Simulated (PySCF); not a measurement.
# C₂H₆BFN₂: core binding energies at several levels of theory

How much do the core binding energies of C₂H₆BFN₂ (`C[NH2+][B@H-](F)C#N`) depend on the level of theory, and what does each level cost?

Programs: PySCF 2.14.0, with density-fitted response routines of our own. Each step states its level of theory. These are calculated values for one molecule in the gas phase, unless marked as measured. Atoms count from 0, in the outputs and in this text.

## 1. Starting geometry

12 atoms, charge 0, multiplicity 1; geometry from: GFN2-xTB. The atoms were then displaced at random by about 0.01 Å, so the start is not that level's minimum.

Bonds of the start (Å): C0–N1 1.43, N1–B2 1.66, B2–F3 1.41, B2–C4 1.57, C4–N5 1.16, C0–H6 1.10, C0–H7 1.09, C0–H8 1.10, N1–H9 1.02, N1–H10 1.03, B2–H11 1.17.

## 2. Geometry optimisation at PBE0-D3(BJ)/def2-SVP

Job settings and geometry (Å):

```
{"job": {"xc": "PBE0", "basis": "def2-SVP", "d3": "d3bj", "grid": 1, "shake": 0.01, "kind": "geom"}, "charge": 0, "multiplicity": 1}
C     -1.265070     0.584760    -0.164790
N     -0.477680    -0.421380     0.475390
B      0.979860    -0.738690    -0.247770
F      1.538350    -1.731100     0.580510
C      1.786310     0.602880    -0.159380
N      2.315160     1.631180    -0.098160
H     -2.213810     0.775570     0.362690
H     -1.486700     0.309200    -1.195330
H     -0.720480     1.544650    -0.185030
H     -0.959820    -1.314280     0.519830
H     -0.257030    -0.157260     1.445510
H      0.800600    -1.113800    -1.342500
```

Launch:

```
OMP_NUM_THREADS=1 python probes_run.py task.json out
```

This one command runs all jobs of the session in turn.

Output:

```text
step   0  E = -313.50660262  max force = 0.033215
step   1  E = -313.50873500  max force = 0.016829
step   2  E = -313.51006320  max force = 0.005775
step   3  E = -313.51036616  max force = 0.002096
step   4  E = -313.51039951  max force = 0.000755
step   5  E = -313.51041403  max force = 0.000548
step   6  E = -313.51042041  max force = 0.000944
step   7  E = -313.51042435  max force = 0.001055
step   8  E = -313.51042641  max force = 0.000727
step   9  E = -313.51043307  max force = 0.000840
step  10  E = -313.51044308  max force = 0.000863
step  11  E = -313.51045092  max force = 0.000914
step  12  E = -313.51045701  max force = 0.000578
step  13  E = -313.51045848  max force = 0.000302
optimisation converged
```

Wall time 64 s (1 thread of Arm Neoverse V1, shared host); peak memory 0.48 GiB.

Relaxation path:

```
step  energy from step 0 (eV)  largest force component (eV/Å)
   0                   0.0000                          1.7080
   1                  -0.0580                          0.8654
   2                  -0.0942                          0.2970
   3                  -0.1024                          0.1078
   4                  -0.1033                          0.0388
   5                  -0.1037                          0.0282
   6                  -0.1039                          0.0485
   7                  -0.1040                          0.0543
   8                  -0.1041                          0.0374
   9                  -0.1042                          0.0432
  10                  -0.1045                          0.0444
  11                  -0.1047                          0.0470
  12                  -0.1049                          0.0297
  13                  -0.1049                          0.0155
```

Close pairs (by a distance rule), those that changed most:

| bond | before (Å) | after (Å) | change (Å) |
| --- | --- | --- | --- |
| B2–H11 | 1.171 | 1.224 | +0.053 |
| C0–N1 | 1.429 | 1.469 | +0.040 |
| B2–C4 | 1.568 | 1.596 | +0.028 |
| B2–F3 | 1.408 | 1.385 | -0.024 |
| N1–B2 | 1.658 | 1.637 | -0.020 |
| C0–H7 | 1.090 | 1.097 | +0.008 |
| N1–H9 | 1.016 | 1.023 | +0.007 |
| C0–H8 | 1.104 | 1.097 | -0.006 |

The end geometry stands in the next job.

| at the end point | value |
| --- | --- |
| point group (found at 0.08 Å tolerance) | C1 |
| rotational constants (GHz, main isotopes) | 3.747, 3.177, 1.856 |
| dipole moment (D) | 7.25 |

## 3. X-ray photoelectron lines: SCAN, X2C

Job settings and geometry (Å):

```
{"job": {"kind": "xps"}, "charge": 0, "multiplicity": 1}
C     -1.010091     0.884657    -0.205542
N     -0.567173    -0.126424     0.763215
B      0.925260    -0.750460     0.509670
F      1.069493    -1.705357     1.501798
C      1.899065     0.503177     0.671419
N      2.526158     1.474334     0.768247
H     -2.027207     1.234023     0.017640
H     -0.979772     0.445941    -1.210587
H     -0.310586     1.729674    -0.173906
H     -1.202533    -0.927629     0.775510
H     -0.573734     0.254571     1.713427
H      0.913537    -1.189830    -0.632412
```

Level: delta-SCF UKS SCAN, pcX-2 on the ionised atom, pcseg-1 elsewhere, spin-free X2C.

Output:

```text
ground state, core basis on atom 0 (C), 145 functions
  cycle   1  E = -314.02976875  |g| = 5.74e-01
  cycle   2  E = -313.88522171  |g| = 1.06e+00
  cycle   3  E = -314.08117888  |g| = 2.74e-01
  cycle   4  E = -314.09729889  |g| = 1.03e-01
  cycle   5  E = -314.09947706  |g| = 2.40e-02
  cycle   6  E = -314.09959065  |g| = 6.26e-03
  cycle   7  E = -314.09959852  |g| = 2.03e-03
  cycle   8  E = -314.09960026  |g| = 5.35e-04
  cycle   9  E = -314.09959982  |g| = 2.28e-04
  E(ground) = -314.10467745 Eh
hole in C 1s of atom 0
  cycle   1  E = -302.77672490  |g| = 1.50e+00
  cycle   2  E = -299.96971412  |g| = 2.49e+00
  cycle   3  E = -302.86975177  |g| = 9.75e-01
  cycle   4  E = -303.16035062  |g| = 6.04e-01
  cycle   5  E = -303.26639782  |g| = 3.42e-01
  cycle   6  E = -303.31745418  |g| = 1.23e-01
  cycle   7  E = -303.32314426  |g| = 2.56e-02
  cycle   8  E = -303.32337289  |g| = 1.32e-02
  cycle   9  E = -303.32343420  |g| = 4.48e-03
  cycle  10  E = -303.32344449  |g| = 1.35e-03
  cycle  11  E = -303.32344624  |g| = 5.59e-04
  cycle  12  E = -303.32344606  |g| = 2.52e-04
  E(ion) = -303.32756711 Eh   <S^2> = 0.7693   hole on atom = 1.000   binding energy = 293.260 eV
ground state, core basis on atom 1 (N), 145 functions
  cycle   1  E = -314.11203353  |g| = 7.39e-02
  cycle   2  E = -314.11199146  |g| = 2.26e-02
  cycle   3  E = -314.11193267  |g| = 2.80e-02
  cycle   4  E = -314.11208036  |g| = 1.21e-02
  cycle   5  E = -314.11211232  |g| = 1.01e-03
  cycle   6  E = -314.11211357  |g| = 2.17e-04
  E(ground) = -314.11524950 Eh
hole in N 1s of atom 1
  cycle   1  E = -298.41613666  |g| = 1.86e+00
  cycle   2  E = -293.28618294  |g| = 3.27e+00
  cycle   3  E = -298.28838737  |g| = 1.24e+00
  cycle   4  E = -298.72777013  |g| = 8.90e-01
  cycle   5  E = -299.03733749  |g| = 3.61e-01
  cycle   6  E = -299.10386953  |g| = 4.62e-02
  cycle   7  E = -299.10488064  |g| = 1.22e-02
  cycle   8  E = -299.10494772  |g| = 4.99e-03
  cycle   9  E = -299.10495537  |g| = 3.46e-03
  cycle  10  E = -299.10495950  |g| = 1.00e-03
  cycle  11  E = -299.10495963  |g| = 3.86e-04
  E(ion) = -299.10681047 Eh   <S^2> = 0.7654   hole on atom = 1.000   binding energy = 408.400 eV
ground state, core basis on atom 2 (B), 145 functions
  cycle   1  E = -314.09447184  |g| = 5.29e-02
  cycle   2  E = -314.09415905  |g| = 4.83e-02
  cycle   3  E = -314.09420890  |g| = 4.61e-02
  cycle   4  E = -314.09465744  |g| = 1.32e-02
  cycle   5  E = -314.09469590  |g| = 2.78e-03
  cycle   6  E = -314.09469516  |g| = 2.87e-04
  E(ground) = -314.10264942 Eh
hole in B 1s of atom 2
  cycle   1  E = -306.44767636  |g| = 1.18e+00
  cycle   2  E = -305.42927538  |g| = 1.83e+00
  cycle   3  E = -306.57862558  |g| = 7.58e-01
  cycle   4  E = -306.73470421  |g| = 4.86e-01
  cycle   5  E = -306.83928656  |g| = 1.08e-01
  cycle   6  E = -306.84375464  |g| = 3.93e-02
  cycle   7  E = -306.84424304  |g| = 1.30e-02
  cycle   8  E = -306.84430864  |g| = 5.00e-03
  cycle   9  E = -306.84432284  |g| = 2.40e-03
  cycle  10  E = -306.84432684  |g| = 1.22e-03
  cycle  11  E = -306.84432916  |g| = 5.19e-04
  cycle  12  E = -306.84432930  |g| = 2.86e-04
  E(ion) = -306.85445482 Eh   <S^2> = 0.7693   hole on atom = 1.000   binding energy = 197.233 eV
ground state, core basis on atom 3 (F), 145 functions
  cycle   1  E = -314.14195613  |g| = 1.21e-01
  cycle   2  E = -314.14137684  |g| = 8.12e-02
  cycle   3  E = -314.14167074  |g| = 6.56e-02
  cycle   4  E = -314.14221543  |g| = 2.65e-03
  cycle   5  E = -314.14221784  |g| = 1.40e-03
  cycle   6  E = -314.14221841  |g| = 4.56e-04
  E(ground) = -314.15040528 Eh
hole in F 1s of atom 3
  cycle   1  E = -287.82610633  |g| = 2.58e+00
  cycle   2  E = -287.77416706  |g| = 2.11e+00
  cycle   3  E = -288.56430150  |g| = 5.84e-01
  cycle   4  E = -288.40741896  |g| = 7.77e-01
  cycle   5  E = -288.70935939  |g| = 7.23e-02
  cycle   6  E = -288.71151063  |g| = 3.23e-02
  cycle   7  E = -288.71198977  |g| = 7.75e-03
  cycle   8  E = -288.71201410  |g| = 3.11e-03
  cycle   9  E = -288.71201774  |g| = 7.34e-04
  cycle  10  E = -288.71201793  |g| = 2.75e-04
  E(ion) = -288.72769542 Eh   <S^2> = 0.7563   hole on atom = 1.000   binding energy = 691.787 eV
ground state, core basis on atom 4 (C), 145 functions
  cycle   1  E = -314.10196870  |g| = 1.05e-01
  cycle   2  E = -314.09931178  |g| = 1.55e-01
  cycle   3  E = -314.10297538  |g| = 2.98e-02
  cycle   4  E = -314.10284634  |g| = 3.81e-02
  cycle   5  E = -314.10317040  |g| = 2.11e-03
  cycle   6  E = -314.10317048  |g| = 5.20e-04
  cycle   7  E = -314.10317088  |g| = 1.37e-04
  E(ground) = -314.11028704 Eh
hole in C 1s of atom 4
  cycle   1  E = -302.86359536  |g| = 1.50e+00
  cycle   2  E = -301.72982778  |g| = 2.04e+00
  cycle   3  E = -303.10333202  |g| = 8.65e-01
  cycle   4  E = -303.32103380  |g| = 4.00e-01
  cycle   5  E = -303.38247311  |g| = 1.91e-01
  cycle   6  E = -303.40068838  |g| = 5.02e-02
  cycle   7  E = -303.40158176  |g| = 1.71e-02
  cycle   8  E = -303.40182338  |g| = 9.44e-03
  cycle   9  E = -303.40192749  |g| = 5.99e-03
  cycle  10  E = -303.40200475  |g| = 3.61e-03
  cycle  11  E = -303.40205121  |g| = 1.20e-03
  cycle  12  E = -303.40205285  |g| = 5.18e-04
  cycle  13  E = -303.40205293  |g| = 2.70e-04
  E(ion) = -303.40712699 Eh   <S^2> = 0.8262   hole on atom = 1.000   binding energy = 291.248 eV
ground state, core basis on atom 5 (N), 145 functions
  cycle   1  E = -314.11334611  |g| = 7.73e-02
  cycle   2  E = -314.11176116  |g| = 9.05e-02
  cycle   3  E = -314.11231618  |g| = 7.52e-02
  cycle   4  E = -314.11355583  |g| = 5.75e-03
  cycle   5  E = -314.11356260  |g| = 1.03e-03
  cycle   6  E = -314.11356416  |g| = 2.75e-04
  E(ground) = -314.11717409 Eh
hole in N 1s of atom 5
  cycle   1  E = -298.54593929  |g| = 1.84e+00
  cycle   2  E = -296.60790816  |g| = 2.53e+00
  cycle   3  E = -299.00649345  |g| = 7.44e-01
  cycle   4  E = -299.18593014  |g| = 4.23e-01
  cycle   5  E = -299.22429624  |g| = 2.05e-01
  cycle   6  E = -299.24172048  |g| = 4.46e-02
  cycle   7  E = -299.24256287  |g| = 1.99e-02
  cycle   8  E = -299.24281534  |g| = 8.67e-03
  cycle   9  E = -299.24290350  |g| = 4.63e-03
  cycle  10  E = -299.24293238  |g| = 4.10e-03
  cycle  11  E = -299.24294428  |g| = 6.00e-04
  cycle  12  E = -299.24294420  |g| = 2.35e-04
  E(ion) = -299.24692440 Eh   <S^2> = 0.8159   hole on atom = 1.000   binding energy = 404.640 eV
```

Run time: 42 s. Hardware: 1 thread of Arm Neoverse V1, shared host; peak memory 0.51 GiB.

Binding energies by hole, beside the orbital energy of the ground state; the difference holds orbital relaxation and, for a density functional, its self-interaction error:

```
     hole  stands for                       environment  ΔSCF (eV)  −ε (eV)   ⟨S²⟩
C1s on C0          C0         methyl carbon bonded to N     293.26    275.8  0.769
N1s on N1          N1  donor nitrogen of a Lewis adduct     408.40    389.0  0.765
B1s on B2          B2        boron bonded to C, F, N, H     197.23    181.1  0.769
F1s on F3          F3              fluorine bonded to B     691.79    665.7  0.756
C1s on C4          C4                    nitrile carbon     291.25    273.5  0.826
N1s on N5          N5                  nitrile nitrogen     404.64    385.4  0.816
```

## 4. Core-electron binding energies: B3LYP, X2C

Settings changed since step 3:

```diff
@@ -1,2 +1,2 @@
-{"job": {"kind": "xps"}, "charge": 0, "multiplicity": 1}
+{"job": {"kind": "xps", "xc": "B3LYP"}, "charge": 0, "multiplicity": 1}
 C     -1.010091     0.884657    -0.205542
```

With the program's defaults for keys left out, this is: delta-SCF UKS B3LYP, pcX-2 on the ionised atom, pcseg-1 elsewhere, spin-free X2C.

Output:

```text
ground state, core basis on atom 0 (C), 145 functions
  cycle   1  E = -314.17421390  |g| = 5.55e-01
  cycle   2  E = -314.05350699  |g| = 9.96e-01
  cycle   3  E = -314.23225882  |g| = 1.94e-01
  cycle   4  E = -314.23947744  |g| = 8.24e-02
  cycle   5  E = -314.24082904  |g| = 1.58e-02
  cycle   6  E = -314.24088204  |g| = 3.47e-03
  cycle   7  E = -314.24088604  |g| = 1.03e-03
  cycle   8  E = -314.24088531  |g| = 2.05e-04
  E(ground) = -314.24081011 Eh
hole in C 1s of atom 0
  cycle   1  E = -302.92091406  |g| = 1.50e+00
  cycle   2  E = -301.36268752  |g| = 2.18e+00
  cycle   3  E = -303.28118041  |g| = 6.21e-01
  cycle   4  E = -303.36842671  |g| = 4.67e-01
  cycle   5  E = -303.44321666  |g| = 1.93e-01
  cycle   6  E = -303.45851444  |g| = 6.97e-02
  cycle   7  E = -303.46041871  |g| = 1.15e-02
  cycle   8  E = -303.46047627  |g| = 4.92e-03
  cycle   9  E = -303.46048673  |g| = 2.08e-03
  cycle  10  E = -303.46048991  |g| = 6.94e-04
  cycle  11  E = -303.46048989  |g| = 1.96e-04
  E(ion) = -303.46044381 Eh   <S^2> = 0.7599   hole on atom = 1.000   binding energy = 293.349 eV
ground state, core basis on atom 1 (N), 145 functions
  cycle   1  E = -314.25126390  |g| = 5.38e-02
  cycle   2  E = -314.25119057  |g| = 2.71e-02
  cycle   3  E = -314.25121506  |g| = 2.43e-02
  cycle   4  E = -314.25132134  |g| = 6.29e-03
  cycle   5  E = -314.25132882  |g| = 4.02e-04
  E(ground) = -314.25099516 Eh
hole in N 1s of atom 1
  cycle   1  E = -298.56471691  |g| = 1.87e+00
  cycle   2  E = -297.92582570  |g| = 2.09e+00
  cycle   3  E = -299.16978567  |g| = 4.43e-01
  cycle   4  E = -299.14491826  |g| = 4.76e-01
  cycle   5  E = -299.24338230  |g| = 7.84e-02
  cycle   6  E = -299.24568488  |g| = 3.13e-02
  cycle   7  E = -299.24599783  |g| = 4.90e-03
  cycle   8  E = -299.24600905  |g| = 1.62e-03
  cycle   9  E = -299.24601074  |g| = 4.79e-04
  E(ion) = -299.24579339 Eh   <S^2> = 0.7589   hole on atom = 1.000   binding energy = 408.312 eV
ground state, core basis on atom 2 (B), 145 functions
  cycle   1  E = -314.23858955  |g| = 4.02e-02
  cycle   2  E = -314.23849680  |g| = 3.39e-02
  cycle   3  E = -314.23867674  |g| = 1.69e-02
  cycle   4  E = -314.23871302  |g| = 1.07e-02
  cycle   5  E = -314.23873746  |g| = 1.47e-03
  cycle   6  E = -314.23873739  |g| = 1.51e-04
  E(ground) = -314.23909523 Eh
hole in B 1s of atom 2
  cycle   1  E = -306.57574068  |g| = 1.18e+00
  cycle   2  E = -306.01111644  |g| = 1.53e+00
  cycle   3  E = -306.82305373  |g| = 6.02e-01
  cycle   4  E = -306.91259027  |g| = 3.89e-01
  cycle   5  E = -306.97675542  |g| = 7.67e-02
  cycle   6  E = -306.97889116  |g| = 2.44e-02
  cycle   7  E = -306.97908974  |g| = 6.22e-03
  cycle   8  E = -306.97910849  |g| = 1.51e-03
  cycle   9  E = -306.97910989  |g| = 9.19e-04
  cycle  10  E = -306.97911054  |g| = 3.31e-04
  E(ion) = -306.97941839 Eh   <S^2> = 0.7585   hole on atom = 1.000   binding energy = 197.546 eV
ground state, core basis on atom 3 (F), 145 functions
  cycle   1  E = -314.28996229  |g| = 8.32e-02
  cycle   2  E = -314.28979981  |g| = 4.70e-02
  cycle   3  E = -314.28989823  |g| = 3.85e-02
  cycle   4  E = -314.29009615  |g| = 6.51e-03
  cycle   5  E = -314.29010492  |g| = 1.82e-03
  cycle   6  E = -314.29010440  |g| = 1.71e-04
  E(ground) = -314.29012074 Eh
hole in F 1s of atom 3
  cycle   1  E = -287.98587186  |g| = 2.60e+00
  cycle   2  E = -288.04467469  |g| = 2.07e+00
  cycle   3  E = -288.81909562  |g| = 3.99e-01
  cycle   4  E = -288.73635338  |g| = 5.56e-01
  cycle   5  E = -288.87781118  |g| = 4.00e-02
  cycle   6  E = -288.87845911  |g| = 1.61e-02
  cycle   7  E = -288.87856857  |g| = 3.85e-03
  cycle   8  E = -288.87857524  |g| = 7.85e-04
  cycle   9  E = -288.87857470  |g| = 2.45e-04
  E(ion) = -288.87875119 Eh   <S^2> = 0.7543   hole on atom = 1.000   binding energy = 691.479 eV
ground state, core basis on atom 4 (C), 145 functions
  cycle   1  E = -314.24464207  |g| = 7.27e-02
  cycle   2  E = -314.24350917  |g| = 1.00e-01
  cycle   3  E = -314.24508408  |g| = 2.59e-02
  cycle   4  E = -314.24514873  |g| = 1.97e-02
  cycle   5  E = -314.24522804  |g| = 1.06e-03
  cycle   6  E = -314.24522781  |g| = 2.46e-04
  E(ground) = -314.24500517 Eh
hole in C 1s of atom 4
  cycle   1  E = -303.00813394  |g| = 1.50e+00
  cycle   2  E = -302.07612992  |g| = 1.99e+00
  cycle   3  E = -303.17508792  |g| = 9.53e-01
  cycle   4  E = -303.51074956  |g| = 2.27e-01
  cycle   5  E = -303.53402802  |g| = 5.94e-02
  cycle   6  E = -303.53554688  |g| = 2.23e-02
  cycle   7  E = -303.53578437  |g| = 6.07e-03
  cycle   8  E = -303.53585355  |g| = 3.87e-03
  cycle   9  E = -303.53590074  |g| = 2.82e-03
  cycle  10  E = -303.53591366  |g| = 9.71e-04
  cycle  11  E = -303.53591484  |g| = 2.51e-04
  E(ion) = -303.53559965 Eh   <S^2> = 0.7838   hole on atom = 1.000   binding energy = 291.418 eV
ground state, core basis on atom 5 (N), 145 functions
  cycle   1  E = -314.25314149  |g| = 5.80e-02
  cycle   2  E = -314.25223593  |g| = 7.16e-02
  cycle   3  E = -314.25296753  |g| = 4.02e-02
  cycle   4  E = -314.25330892  |g| = 2.17e-03
  cycle   5  E = -314.25331091  |g| = 3.83e-04
  E(ground) = -314.25306994 Eh
hole in N 1s of atom 5
  cycle   1  E = -298.69415047  |g| = 1.85e+00
  cycle   2  E = -297.68234422  |g| = 2.24e+00
  cycle   3  E = -299.22399923  |g| = 6.31e-01
  cycle   4  E = -299.33673237  |g| = 3.21e-01
  cycle   5  E = -299.37741684  |g| = 6.34e-02
  cycle   6  E = -299.37977054  |g| = 1.84e-02
  cycle   7  E = -299.37990354  |g| = 7.71e-03
  cycle   8  E = -299.37994679  |g| = 3.17e-03
  cycle   9  E = -299.37996531  |g| = 1.49e-03
  cycle  10  E = -299.37996989  |g| = 1.05e-03
  cycle  11  E = -299.37997044  |g| = 2.11e-04
  E(ion) = -299.37963932 Eh   <S^2> = 0.7762   hole on atom = 1.000   binding energy = 404.727 eV
```

Run time: 45 s. Hardware: 1 thread of Arm Neoverse V1, shared host; peak memory 0.55 GiB.

The holes in one table. −ε is the ground-state orbital energy:

```
     hole  stands for                       environment  ΔSCF (eV)  −ε (eV)   ⟨S²⟩
C1s on C0          C0         methyl carbon bonded to N     293.35    279.1  0.760
N1s on N1          N1  donor nitrogen of a Lewis adduct     408.31    392.7  0.759
B1s on B2          B2        boron bonded to C, F, N, H     197.55    184.8  0.758
F1s on F3          F3              fluorine bonded to B     691.48    671.1  0.754
C1s on C4          C4                    nitrile carbon     291.42    276.9  0.784
N1s on N5          N5                  nitrile nitrogen     404.73    389.2  0.776
```

(Part 1 of 4 ends here.)
